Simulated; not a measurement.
# CaBe2Ge2: one candidate structure, part 2 of 3

Aim: relax CaBe2Ge2 from this start, YAl2Si2 type (P-3m1, No. 164), and see where it ends.

DFT PBE, scalar-relativistic, plane waves, PAW.

**3. Rough relaxation on the coarse mesh (candidate A)**

input.yaml

```yaml
crystal:
  lattice:
    - [3.9636816107, 0.0, 0.0]
    - [-1.9818408054, 3.4326489674, 0.0]
    - [0.0, 0.0, 6.2181119051]
  atoms:
    - { symbol: Ca, position: [0.0, 0.0, 0.0] }
    - { symbol: Be, position: [0.3333333333, 0.6666666667, 0.2599] }
    - { symbol: Be, position: [0.6666666667, 0.3333333333, 0.7401] }
    - { symbol: Ge, position: [0.3333333333, 0.6666666667, 0.6444] }
    - { symbol: Ge, position: [0.6666666667, 0.3333333333, 0.3556] }
basis:
  ecutwfc: 420
kpoints:
  mp_grid: { grid: [6, 6, 4] }
hamiltonian:
  xc: pbe
scf:
  occupations: { method: gaussian, width: 0.1 }
  lower_state_search: "off"
output:
  forces: true
  stress: true
  eigenvalues: true
relax:
  adjacent_minimum: "off"
  f_tol: 0.04
  max_steps: 70
  cell: { stress_tol: 0.4 }
```

Started as:

```
$ dft run input.yaml --threads 1 --pin off --max-ram 2560MiB --backend cpu --events-out ev --progress --plain --runs-dir out
```

Log:

```text
Warning: RAYON_NUM_THREADS=1 ignored (pool sized by the plan → 1); use --threads N
Engine: dft, aarch64-unknown-linux-gnu
Pseudopotentials: kind: paw
Pseudopotential: Ca, paw, valence charge 10, recommended cutoff 420 eV (normal), Ca.paw
Pseudopotential: Be, paw, valence charge 2, recommended cutoff 420 eV (normal), Be.paw
Pseudopotential: Ge, paw, valence charge 14, recommended cutoff 420 eV (normal), Ge.paw
Functional definition: PBE
  parameter kappa = 0.804
  parameter beta = 0.06672455060314922
  exchange = pbe_x(kappa = kappa, mu = beta*pi^2/3)
  correlation = pbe_c(beta = beta)
Crystal: 5 atoms, lattice volume = 84.603 Å³
Basis set: ecut = 420 eV, 1701 PW (Γ), exchange–correlation on 54×54×90 points (8 copies of the dense FFT grid, shifted against one another)
Bands: 26, of which v1, the nominal top of the filled ones, is band 21 counted from 1 (20 counted from 0)
Symmetry: 12 space group operations
Space group: P-3m1 (ITA 164), of the structure as read, at distance tolerance 4.4e-5 Å
k-points: 24 of 144
Non-local potential: Ca, projectors of the file, l = 0: 3, l = 1: 2, l = 2: 2
Non-local potential: Be, projectors of the file, l = 0: 2, l = 1: 2, l = 2: 1
Non-local potential: Ge, projectors of the file, l = 0: 2, l = 1: 2, l = 2: 3, l = 3: 1
PAW form: soft (Blöchl's): semilocal exchange-correlation on the pseudo side does not see the compensation charge
PAW one-centre angular grid: Ca, 110 points (default); XC on 64 Gauss nodes
PAW one-centre angular grid: Be, 110 points (default); XC on 64 Gauss nodes
PAW one-centre angular grid: Ge, 590 points (default); XC on 64 Gauss nodes
Initial density: superposition of atomic densities (neutral atoms: chi_scale 0, normalization atom), corrected by the library's trained network
Initial wavefunctions: pseudopotential atomic-orbital guess
Functional: x = pbe(κ = 0.804, μ = 0.2195149727645171), c = pbe(β = 0.06672455060314922)
SCF iter   1: F=—  HF=-10591.646165 eV  |F-HF|=—  |Δ(HF+E_count)|=         —  Δρ=2.99e-3  dr2=1.21e-2  ethr=1.77e-3  ⟨swp⟩=6.8  Hψ=2917  notcnv=0
preconditioner: auto → Kerker (q_TF=auto, 2.428 Å⁻¹)  [metal: Δε(μ)=0.019 eV  Ē_g=19.450 eV  σ=0.100 eV  W_gap=0.10  n_scr=22 (ndim 8)  ℏωp=25.5 eV  f_vac=0.001  D(μ)=3.12/eV (n_scr^D=22)]
SCF iter   2: F=—  HF=-10591.644456 eV  |F-HF|=—  |Δ(HF+E_count)|=   1.71e-3  Δρ=1.95e-3  dr2=6.32e-3  ethr=2.89e-5  ⟨swp⟩=1.5  Hψ=848  notcnv=0
SCF iter   3: F=—  HF=-10591.643285 eV  |F-HF|=—  |Δ(HF+E_count)|=   1.17e-3  Δρ=3.63e-4  dr2=1.71e-4  ethr=1.50e-5  ⟨swp⟩=2.0  Hψ=746  notcnv=0
SCF iter   4: F=—  HF=-10591.643256 eV  |F-HF|=—  |Δ(HF+E_count)|=   2.85e-5  Δρ=2.13e-4  dr2=4.44e-5  ethr=4.06e-7  ⟨swp⟩=2.1  Hψ=1085  notcnv=0
SCF iter   5: F=—  HF=-10591.643207 eV  |F-HF|=—  |Δ(HF+E_count)|=   4.94e-5  Δρ=1.04e-4  dr2=1.31e-5  ethr=1.06e-7  ⟨swp⟩=2.0  Hψ=870  notcnv=0
SCF iter   6: F=—  HF=-10591.643204 eV  |F-HF|=—  |Δ(HF+E_count)|=   2.58e-6  Δρ=3.90e-5  dr2=3.71e-6  ethr=3.12e-8  ⟨swp⟩=2.0  Hψ=1089  notcnv=0
SCF iter   7: F=—  HF=-10591.643205 eV  |F-HF|=—  |Δ(HF+E_count)|=   8.30e-7  Δρ=1.12e-5  dr2=2.46e-7  ethr=8.83e-9  ⟨swp⟩=2.0  Hψ=768  notcnv=0
SCF iter   8: F=-10591.643205 eV  HF=-10591.643205 eV  |F-HF|=1.38e-8  |Δ(HF+E_count)|=   1.36e-7  Δρ=4.21e-6  dr2=3.46e-8  ethr=2.38e-10  ⟨swp⟩=5.9  Hψ=2256  notcnv=0
SCF 1 converged in 8 iterations: F = -10591.643205 eV  dr2 = 3.46e-8
relax step   1: F+E_penalty+E_count = -10591.64320542 eV  Δ(F+E_penalty+E_count) = +0.000e0 eV  max|allowed force component| = 1.588e0 eV/Å  Δτ_max = 0.0000 Å  P = +3.417 GPa  Ω = 84.603 Å³  (8 SCF iters, dr2 threshold 1.00e-7 eV, accepted)
Crystal: 5 atoms, lattice volume = 90.223 Å³
Basis set: ecut = 420 eV, 1785 PW (Γ), exchange–correlation on 54×54×90 points (8 copies of the dense FFT grid, shifted against one another)
Initial density: handed on by an earlier stage of this run
Initial wavefunctions: those handed on with the density
iter 1 solved again at ethr=3.01e-3 eV; its pass at ethr=3.10e-3 eV (dr2=1.26e0 eV) is discarded
SCF iter   1: F=—  HF=-10592.673525 eV  |F-HF|=—  |Δ(HF+E_count)|=         —  Δρ=1.67e-2  dr2=1.27e0  ethr=3.01e-3  ⟨swp⟩=1.0  Hψ=3672  notcnv=0
preconditioner: auto → Resta (q_TF=auto, 2.402 Å⁻¹)  ε∞=2.6  [insulator: Δε(μ)=0.129 eV  Ē_g=19.597 eV  σ=0.100 eV  W_gap=0.53  n_scr=22 (ndim 8)  ℏωp=24.7 eV  f_vac=0.007  D(μ)=1.61/eV (n_scr^D=2)  ε∞_Penn≈2.6]
SCF iter   2: F=—  HF=-10592.418840 eV  |F-HF|=—  |Δ(HF+E_count)|=   2.55e-1  Δρ=5.47e-3  dr2=1.29e-2  ethr=3.01e-3  ⟨swp⟩=3.1  Hψ=968  notcnv=0
preconditioner: auto → Kerker (q_TF=auto, 2.402 Å⁻¹)  [metal: Δε(μ)=0.039 eV  Ē_g=19.305 eV  σ=0.100 eV  W_gap=0.22  n_scr=22 (ndim 8)  ℏωp=24.7 eV  f_vac=0.007  D(μ)=2.95/eV (n_scr^D=22)]
SCF iter   3: F=—  HF=-10592.419280 eV  |F-HF|=—  |Δ(HF+E_count)|=   4.40e-4  Δρ=3.23e-3  dr2=5.11e-3  ethr=3.06e-5  ⟨swp⟩=2.0  Hψ=1178  notcnv=0  defer=1
SCF iter   4: F=—  HF=-10592.420475 eV  |F-HF|=—  |Δ(HF+E_count)|=   1.19e-3  Δρ=1.09e-3  dr2=1.12e-3  ethr=1.22e-5  ⟨swp⟩=2.0  Hψ=1087  notcnv=0  defer=1
SCF iter   5: F=—  HF=-10592.420410 eV  |F-HF|=—  |Δ(HF+E_count)|=   6.51e-5  Δρ=3.49e-4  dr2=1.70e-4  ethr=2.67e-6  ⟨swp⟩=2.0  Hψ=1025  notcnv=0  defer=1
SCF iter   6: F=—  HF=-10592.420398 eV  |F-HF|=—  |Δ(HF+E_count)|=   1.15e-5  Δρ=1.10e-4  dr2=1.81e-5  ethr=4.04e-7  ⟨swp⟩=2.0  Hψ=763  notcnv=0  defer=1
SCF iter   7: F=—  HF=-10592.420416 eV  |F-HF|=—  |Δ(HF+E_count)|=   1.78e-5  Δρ=3.58e-5  dr2=2.34e-6  ethr=4.30e-8  ⟨swp⟩=2.0  Hψ=775  notcnv=0  defer=1
SCF iter   8: F=-10592.420418 eV  HF=-10592.420418 eV  |F-HF|=4.02e-10  |Δ(HF+E_count)|=   2.03e-6  Δρ=8.75e-6  dr2=1.24e-7  ethr=1.19e-9  ⟨swp⟩=7.2  Hψ=2617  notcnv=0
SCF 2 converged in 8 iterations: F = -10592.420418 eV  dr2 = 1.24e-7
relax step   2: F+E_penalty+E_count = -10592.42041786 eV  Δ(F+E_penalty+E_count) = -7.772e-1 eV  max|allowed force component| = 7.056e-1 eV/Å  Δτ_max = 0.1949 Å  P = -0.352 GPa  Ω = 90.223 Å³  energy of the carried Pulay correction = -8.332e-4 eV  (8 SCF iters, dr2 threshold 5.00e-7 eV, accepted)
Crystal: 5 atoms, lattice volume = 90.834 Å³
iter 1 solved again at ethr=4.79e-4 eV; its pass at ethr=3.10e-3 eV (dr2=2.01e-1 eV) is discarded
SCF iter   1: F=—  HF=-10592.669565 eV  |F-HF|=—  |Δ(HF+E_count)|=         —  Δρ=1.09e-2  dr2=1.98e-1  ethr=4.79e-4  ⟨swp⟩=1.0  Hψ=3354  notcnv=0
preconditioner: auto → Kerker (q_TF=auto, 2.399 Å⁻¹)  [metal: Δε(μ)=0.014 eV  Ē_g=19.427 eV  σ=0.100 eV  W_gap=0.08  n_scr=22 (ndim 8)  ℏωp=24.6 eV  f_vac=0.007  D(μ)=2.68/eV (n_scr^D=22)]
SCF iter   2: F=—  HF=-10592.652292 eV  |F-HF|=—  |Δ(HF+E_count)|=   1.73e-2  Δρ=6.35e-3  dr2=8.62e-2  ethr=4.71e-4  ⟨swp⟩=1.0  Hψ=624  notcnv=0
SCF iter   3: F=—  HF=-10592.637548 eV  |F-HF|=—  |Δ(HF+E_count)|=   1.47e-2  Δρ=1.03e-3  dr2=1.80e-3  ethr=2.05e-4  ⟨swp⟩=2.0  Hψ=842  notcnv=0
SCF iter   4: F=—  HF=-10592.637691 eV  |F-HF|=—  |Δ(HF+E_count)|=   1.43e-4  Δρ=5.67e-4  dr2=5.04e-4  ethr=4.29e-6  ⟨swp⟩=2.0  Hψ=1099  notcnv=0
SCF iter   5: F=—  HF=-10592.637506 eV  |F-HF|=—  |Δ(HF+E_count)|=   1.85e-4  Δρ=2.19e-4  dr2=1.06e-4  ethr=1.20e-6  ⟨swp⟩=2.0  Hψ=1076  notcnv=0
SCF iter   6: F=—  HF=-10592.637427 eV  |F-HF|=—  |Δ(HF+E_count)|=   7.84e-5  Δρ=8.00e-5  dr2=8.57e-6  ethr=2.53e-7  ⟨swp⟩=2.0  Hψ=780  notcnv=0
SCF iter   7: F=—  HF=-10592.637438 eV  |F-HF|=—  |Δ(HF+E_count)|=   1.03e-5  Δρ=2.13e-5  dr2=5.91e-7  ethr=2.04e-8  ⟨swp⟩=2.0  Hψ=790  notcnv=0
SCF iter   8: F=-10592.637439 eV  HF=-10592.637439 eV  |F-HF|=3.21e-8  |Δ(HF+E_count)|=   1.01e-6  Δρ=5.96e-6  dr2=4.35e-8  ethr=1.19e-9  ⟨swp⟩=6.0  Hψ=2448  notcnv=0
SCF 3 converged in 8 iterations: F = -10592.637439 eV  dr2 = 4.35e-8
relax step   3: F+E_penalty+E_count = -10592.63743887 eV  Δ(F+E_penalty+E_count) = -2.170e-1 eV  max|allowed force component| = 1.772e-1 eV/Å  Δτ_max = 0.1678 Å  P = -0.333 GPa  Ω = 90.834 Å³  energy of the carried Pulay correction = -9.204e-4 eV  (8 SCF iters, dr2 threshold 5.00e-7 eV, accepted)
Crystal: 5 atoms, lattice volume = 91.073 Å³
Basis set: ecut = 420 eV, 1763 PW (Γ), exchange–correlation on 54×54×90 points (8 copies of the dense FFT grid, shifted against one another)
iter 1 solved again at ethr=7.88e-5 eV; its pass at ethr=3.10e-3 eV (dr2=3.31e-2 eV) is discarded
SCF iter   1: F=—  HF=-10592.662470 eV  |F-HF|=—  |Δ(HF+E_count)|=         —  Δρ=3.18e-3  dr2=3.37e-2  ethr=7.88e-5  ⟨swp⟩=1.0  Hψ=3505  notcnv=0
preconditioner: auto → Kerker (q_TF=auto, 2.398 Å⁻¹)  [metal: Δε(μ)=0.082 eV  Ē_g=19.386 eV  σ=0.100 eV  W_gap=0.42  n_scr=22 (ndim 8)  ℏωp=24.6 eV  f_vac=0.002  D(μ)=2.68/eV (n_scr^D=22)]
SCF iter   2: F=—  HF=-10592.658828 eV  |F-HF|=—  |Δ(HF+E_count)|=   3.64e-3  Δρ=1.95e-3  dr2=1.45e-2  ethr=7.88e-5  ⟨swp⟩=1.0  Hψ=625  notcnv=0
SCF iter   3: F=—  HF=-10592.655857 eV  |F-HF|=—  |Δ(HF+E_count)|=   2.97e-3  Δρ=3.49e-4  dr2=2.90e-4  ethr=3.46e-5  ⟨swp⟩=2.0  Hψ=729  notcnv=0
SCF iter   4: F=—  HF=-10592.655670 eV  |F-HF|=—  |Δ(HF+E_count)|=   1.88e-4  Δρ=1.76e-4  dr2=4.98e-5  ethr=6.90e-7  ⟨swp⟩=2.0  Hψ=1101  notcnv=0
SCF iter   5: F=—  HF=-10592.655652 eV  |F-HF|=—  |Δ(HF+E_count)|=   1.76e-5  Δρ=8.44e-5  dr2=1.24e-5  ethr=1.19e-7  ⟨swp⟩=2.0  Hψ=1083  notcnv=0
SCF iter   6: F=—  HF=-10592.655653 eV  |F-HF|=—  |Δ(HF+E_count)|=   8.56e-7  Δρ=2.52e-5  dr2=1.43e-6  ethr=2.96e-8  ⟨swp⟩=1.7  Hψ=653  notcnv=0
SCF iter   7: F=-10592.655654 eV  HF=-10592.655654 eV  |F-HF|=1.61e-7  |Δ(HF+E_count)|=   7.59e-7  Δρ=9.08e-6  dr2=1.00e-7  ethr=1.19e-9  ⟨swp⟩=6.0  Hψ=2453  notcnv=0
SCF 4 converged in 7 iterations: F = -10592.655654 eV  dr2 = 1.00e-7
relax step   4: F+E_penalty+E_count = -10592.65565381 eV  Δ(F+E_penalty+E_count) = -1.821e-2 eV  max|allowed force component| = 5.105e-2 eV/Å  Δτ_max = 0.0545 Å  P = -0.231 GPa  Ω = 91.073 Å³  energy of the carried Pulay correction = -9.546e-4 eV  (7 SCF iters, dr2 threshold 5.00e-7 eV, accepted)
Crystal: 5 atoms, lattice volume = 90.813 Å³
iter 1 solved again at ethr=2.37e-6 eV; its pass at ethr=3.10e-3 eV (dr2=9.96e-4 eV) is discarded
SCF iter   1: F=—  HF=-10592.657816 eV  |F-HF|=—  |Δ(HF+E_count)|=         —  Δρ=9.38e-4  dr2=1.05e-3  ethr=2.37e-6  ⟨swp⟩=2.0  Hψ=3032  notcnv=0
preconditioner: auto → Kerker (q_TF=auto, 2.399 Å⁻¹)  [metal: Δε(μ)=0.079 eV  Ē_g=19.369 eV  σ=0.100 eV  W_gap=0.39  n_scr=22 (ndim 8)  ℏωp=24.6 eV  f_vac=0.003  D(μ)=2.58/eV (n_scr^D=22)]
SCF iter   2: F=—  HF=-10592.657674 eV  |F-HF|=—  |Δ(HF+E_count)|=   1.42e-4  Δρ=5.47e-4  dr2=4.11e-4  ethr=2.37e-6  ⟨swp⟩=1.0  Hψ=624  notcnv=0
SCF iter   3: F=—  HF=-10592.657579 eV  |F-HF|=—  |Δ(HF+E_count)|=   9.55e-5  Δρ=5.56e-5  dr2=4.19e-6  ethr=9.78e-7  ⟨swp⟩=2.0  Hψ=783  notcnv=0
SCF iter   4: F=—  HF=-10592.657470 eV  |F-HF|=—  |Δ(HF+E_count)|=   1.09e-4  Δρ=1.99e-5  dr2=6.14e-7  ethr=9.97e-9  ⟨swp⟩=2.0  Hψ=1102  notcnv=0
SCF iter   5: F=-10592.657469 eV  HF=-10592.657470 eV  |F-HF|=6.66e-8  |Δ(HF+E_count)|=   1.78e-7  Δρ=8.43e-6  dr2=1.16e-7  ethr=3.88e-10  ⟨swp⟩=5.1  Hψ=2663  notcnv=0
SCF 5 converged in 5 iterations: F = -10592.657469 eV  dr2 = 1.16e-7
relax step   5: F+E_penalty+E_count = -10592.65746946 eV  Δ(F+E_penalty+E_count) = -1.816e-3 eV  max|allowed force component| = 1.268e-2 eV/Å  Δτ_max = 0.0164 Å  P = -0.032 GPa  Ω = 90.813 Å³  energy of the carried Pulay correction = -9.175e-4 eV  (5 SCF iters, dr2 threshold 1.63e-7 eV, accepted)
Initial wavefunctions: pseudopotential atomic-orbital guess (no wavefunctions were taken with the density)
iter 1 solved again at ethr=2.35e-7 eV; its pass at ethr=3.10e-3 eV (dr2=9.89e-5 eV) is discarded
SCF iter   1: F=—  HF=-10592.642964 eV  |F-HF|=—  |Δ(HF+E_count)|=         —  Δρ=1.41e-3  dr2=6.23e-5  ethr=2.35e-7  ⟨swp⟩=3.0  Hψ=4508  notcnv=0
preconditioner: auto → Kerker (q_TF=auto, 2.399 Å⁻¹)  [metal: Δε(μ)=0.088 eV  Ē_g=19.372 eV  σ=0.100 eV  W_gap=0.43  n_scr=22 (ndim 8)  ℏωp=24.6 eV  f_vac=0.003  D(μ)=2.57/eV (n_scr^D=22)]
SCF iter   2: F=—  HF=-10592.654747 eV  |F-HF|=—  |Δ(HF+E_count)|=   1.18e-2  Δρ=7.13e-4  dr2=1.01e-5  ethr=1.48e-7  ⟨swp⟩=2.0  Hψ=788  notcnv=0
SCF iter   3: F=—  HF=-10592.658623 eV  |F-HF|=—  |Δ(HF+E_count)|=   3.88e-3  Δρ=1.19e-4  dr2=1.04e-6  ethr=2.41e-8  ⟨swp⟩=2.0  Hψ=781  notcnv=0
SCF iter   4: F=—  HF=-10592.658730 eV  |F-HF|=—  |Δ(HF+E_count)|=   1.07e-4  Δρ=1.68e-5  dr2=2.78e-7  ethr=2.48e-9  ⟨swp⟩=2.0  Hψ=1084  notcnv=0
SCF iter   5: F=—  HF=-10592.658731 eV  |F-HF|=—  |Δ(HF+E_count)|=   8.25e-7  Δρ=6.33e-6  dr2=9.31e-8  ethr=6.61e-10  ⟨swp⟩=2.0  Hψ=1000  notcnv=0
SCF iter   6: F=—  HF=-10592.658731 eV  |F-HF|=—  |Δ(HF+E_count)|=   3.12e-8  Δρ=1.27e-6  dr2=4.00e-9  ethr=2.22e-10  ⟨swp⟩=2.0  Hψ=791  notcnv=0
SCF iter   7: F=-10592.658731 eV  HF=-10592.658731 eV  |F-HF|=1.91e-9  |Δ(HF+E_count)|=   1.08e-9  Δρ=8.37e-7  dr2=2.79e-9  ethr=7.62e-12  ⟨swp⟩=4.0  Hψ=1931  notcnv=0
SCF 6 converged in 7 iterations: F = -10592.658731 eV  dr2 = 2.79e-9
relax step   6: F+E_penalty+E_count = -10592.65873107 eV  Δ(F+E_penalty+E_count) = -1.262e-3 eV  max|allowed force component| = 1.301e-2 eV/Å  Δτ_max = 0.0000 Å  P = -0.014 GPa  Ω = 90.813 Å³  stress off target by 1.54e-2 GPa  SCF on the basis re-selected at this cell (its energy is not comparable with the rows above)  (7 SCF iters)
basis re-selected at this cell: Δ(F+E_penalty+E_count) = -1.262e-3 eV, ΔP = +0.018 GPa vs the last step (what re-selecting the basis moved, of the pressure what is left beyond the Pulay correction that the steps carried, after the strain that the cell walked since its last selection, with what the two solves' SCF thresholds leave and, on support functions, any second-order correction that the steps lacked; it is no measure of the basis error at this ecutwfc). This SCF's stress stands 1.54e-2 GPa from its target on what of the cell is left free (relax.cell.stress_tol is 4.00e-1 GPa) and its largest allowed force component is 1.30e-2 eV/Å (relax.f_tol is 4.00e-2 eV/Å): within both
SCF converged after 7 iterations
Free energy (F): -10592.658731 eV
Harris-Foulkes:  -10592.658731 eV  (|F-HF|=1.91e-9)
Internal energy: -10592.645869 eV  (E = F + TS)
E sigma→0 (E₀):  -10592.652300 eV
Entropy (-TS):   -0.012862 eV (-2.572 meV/atom)
Fermi energy:    7.486095 eV
--- Per-component energies (eV) ---
  E_band       = -424.738173
  E_kinetic    = 539.163075
  E_local      = -5731.637532  (includes V_loc(G=0)·N_el)
  E_nonlocal   = 908.855739
  E_hartree    = 2445.543974
  E_xc         = -326.707840
  E_vxc        = -340.484974  (∫ρ·V_xc dr)
  E_paw        = -5016.183268  (= ΣΔE_a)
  E_vpaw       = -691.721918  (= ΣTr[D̂ρ^β])
  E_aug_tail   = 0.000648  (compensation charges beyond the density's cutoff)
  E_ewald      = -3411.680666
  E_smearing   = -0.012862  (= −TS)
  E_closure    = 0.000000  (closes the sum)
  Σ components = -10592.658731   (vs F -10592.658731, Δ=0.00e0)
--- Forces (eV/Å), atoms counted from 1 ---
  atom   1  Ca     0.00000000     0.00000000     0.00000000
  atom   2  Be     0.00000000     0.00000000     0.01175253
  atom   3  Be     0.00000000    -0.00000000    -0.01175253
  atom   4  Ge     0.00000000     0.00000000     0.01300844
  atom   5  Ge    -0.00000000     0.00000000    -0.01300844
  max |Σ_I F_I| component: 4.63e-17 eV/Å
--- Stress (GPa, compression-positive) ---
       -0.013656      -0.000000       0.000000
       -0.000000      -0.013656       0.000000
        0.000000       0.000000      -0.015359
  P = ⅓ Tr σ = -0.0142 GPa (-0.142 kbar)
--- Band table (eV; the first three rows and the last of 24) ---
  k-point 0: bands = ["-32.9747", "-16.2718", "-16.2657", "-16.2363", "-16.2363", "-16.2223", "-16.2223", "-16.1863", "-16.1863", "-16.1828", "-16.1828", "-14.0280", "-13.9852", "-13.9852", "-2.8157", "-0.4113", "3.2378", "7.0214", "7.0214", "9.1240", "9.1240", "9.2001", "10.0928", "10.7121", "10.7121", "11.3208"]
  k-point 1: bands = ["-32.9747", "-16.2720", "-16.2656", "-16.2372", "-16.2372", "-16.2217", "-16.2217", "-16.1858", "-16.1858", "-16.1829", "-16.1829", "-14.0284", "-13.9852", "-13.9852", "-2.7014", "-0.7607", "3.9560", "7.1635", "7.1635", "8.0302", "8.6698", "8.6698", "9.8565", "10.4503", "10.4503", "11.4633"]
  k-point 2: bands = ["-32.9747", "-16.2721", "-16.2654", "-16.2379", "-16.2379", "-16.2212", "-16.2212", "-16.1853", "-16.1853", "-16.1832", "-16.1832", "-14.0287", "-13.9852", "-13.9852", "-2.5542", "-1.0989", "5.0709", "6.5829", "7.3875", "7.3875", "8.2208", "8.2208", "9.8304", "10.2749", "10.2749", "11.4225"]
  k-point 23: bands = ["-32.9655", "-16.2669", "-16.2669", "-16.2429", "-16.2309", "-16.2309", "-16.2197", "-16.1814", "-16.1792", "-16.1792", "-16.1765", "-14.0627", "-14.0627", "-13.9936", "-0.4688", "-0.4688", "3.6877", "3.6877", "3.9901", "5.2400", "7.2117", "7.2117", "10.0226", "10.0226", "12.0850", "13.4955"]
--- Relaxed structure (5 steps of the walk, 5 accepted, 1 SCFs on fresh bases) ---
  F+E_penalty+E_count = -10592.65873107 eV   max|allowed force component| = 1.301e-2 eV/Å   (the final SCF, on the basis selected at the relaxed cell)
  cell:  # Å, volume = 90.8132 Å³
    - [3.987800555865201, 2.904324464296091e-11, 1.7730713829925441e-44]
    - [-1.9939002779577526, 3.453536586590448, 2.1083159055121966e-33]
    - [-7.274539759582449e-34, 6.183358795645084e-33, 6.594039724969961]
  atoms:
    - { symbol: Ca, position: [-9.039958012398587e-34, 4.488498446576843e-35, -8.927332296115223e-19] }
    - { symbol: Be, position: [0.33333333333333326, 0.6666666666666667, 0.3283148883584061] }
    - { symbol: Be, position: [0.6666666666666666, 0.3333333333333333, 0.671685111641594] }
    - { symbol: Ge, position: [0.33333333333333326, 0.6666666666666667, 0.6937651785269671] }
    - { symbol: Ge, position: [0.6666666666666666, 0.3333333333333333, 0.30623482147303277] }
```

Wall time 23 s (1 thread of Arm Neoverse V1, shared host); peak memory 0.37 GiB.

The steps of the relaxation:

| step | energy from step 1 (eV/cell) | largest force component (eV/Å) | pressure (GPa) | volume (Å³) |
| --- | --- | --- | --- | --- |
| 1 | 0.0000 | 1.5877 | 3.42 | 84.60 |
| 2 | -0.7772 | 0.7056 | -0.35 | 90.22 |
| 3 | -0.9942 | 0.1772 | -0.33 | 90.83 |
| 4 | -1.0124 | 0.0510 | -0.23 | 91.07 |
| 5 | -1.0143 | 0.0127 | -0.03 | 90.81 |
| 6 | -1.0155 | 0.0130 | -0.01 | 90.81 |

Step 1 is the start. Step 6 repeats the geometry before it on a plane-wave basis chosen anew for that cell, so its energy need not be comparable with the rows above.

|  | before | after | change |
| --- | --- | --- | --- |
| a (Å) | 3.964 | 3.988 | +0.6 % |
| b (Å) | 3.964 | 3.988 | +0.6 % |
| c (Å) | 6.218 | 6.594 | +6.0 % |
| volume (Å³/atom) | 16.92 | 18.16 | +7.3 % |
| shortest distance (Å) | 2.365 | 2.307 | -2.4 % |
| space group (0.01 Å) | P-3m1 | P-3m1 | same |

Forces and stress were held to the start's 12 operations: a distortion of lower symmetry was not tested.

(Continued in part 3 of 3.)
